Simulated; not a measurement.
# ZnCd2O3: the cost of one run

Program: an electronic-structure code. Level of theory: DFT PBE, scalar-relativistic, plane waves, PAW. These are calculated values, not measurements.

2 further runs of the same task are left out: 1 that didn't finish, 1 set aside as unsound or not needed.

**1. The structure to begin with**

It takes space group P-3m1 (No. 164, trigonal). Conventional cell: a = 3.486 Å, b = 3.486 Å, c = 8.538 Å, α = 90.00°, β = 90.00°, γ = 120.00°. Zn (site symmetry -3m) has 6 O at 2.46 Å as nearest neighbours. Around Cd (site symmetry 3m) lie 6 O at 2.46 Å. Around O (site symmetry 3m) lie 3 Cd at 2.46 Å and 3 Zn at 2.46 Å. O (site symmetry -3m) is surrounded by 6 Cd at 2.46 Å.

Coordinates:

```xyz
6
Lattice="3.4857 0.0000 0.0000 -1.7429 3.0187 0.0000 0.0000 0.0000 8.5383" Properties=species:S:1:pos:R:3 pbc="T T T"
Zn    0.0000    0.0000    0.0000
Cd    0.0000    2.0125    5.6922
Cd    1.7429    1.0062    2.8461
O     1.7429    1.0062    7.1153
O     0.0000    0.0000    4.2692
O     0.0000    2.0125    1.4231
```

The start is an ordering of an alloy on its end members' structure types: elements ordered on the sites of the CdO type, Zn/Cd on Cd (P-3m1, No. 164).

**2. The guess as it stands, on a coarse mesh**

input.yaml

```yaml
crystal:
  lattice:
    - [3.48574774, 0.0, 0.0]
    - [-1.74287387, 3.01874609, 0.0]
    - [0.0, 0.0, 8.53830333]
  atoms:
    - { symbol: Zn, position: [0.0, 0.0, 0.0] }
    - { symbol: Cd, position: [0.33333333, 0.66666667, 0.66666667] }
    - { symbol: Cd, position: [0.66666667, 0.33333333, 0.33333333] }
    - { symbol: O, position: [0.66666667, 0.33333333, 0.83333333] }
    - { symbol: O, position: [0.0, 0.0, 0.5] }
    - { symbol: O, position: [0.33333333, 0.66666667, 0.16666667] }
basis:
  ecutwfc: 420
kpoints:
  mp_grid: { grid: [6, 6, 2] }
hamiltonian:
  xc: pbe
scf:
  occupations: { method: gaussian, width: 0.1 }
  lower_state_search: "off"
output:
  forces: true
  stress: true
  eigenvalues: true
```

The run is started by

```sh
$ dft run input.yaml --threads 1 --pin off --max-ram 2560MiB --backend cpu --events-out ev --progress --plain --runs-dir out
```

**Question.** How long does this run take on 1 thread of Intel Xeon Platinum 8259CL at 2.50GHz (Skylake/Cascade Lake), shared host, and how much memory does it need?

About 3 s, with a peak of 0.43 GiB.
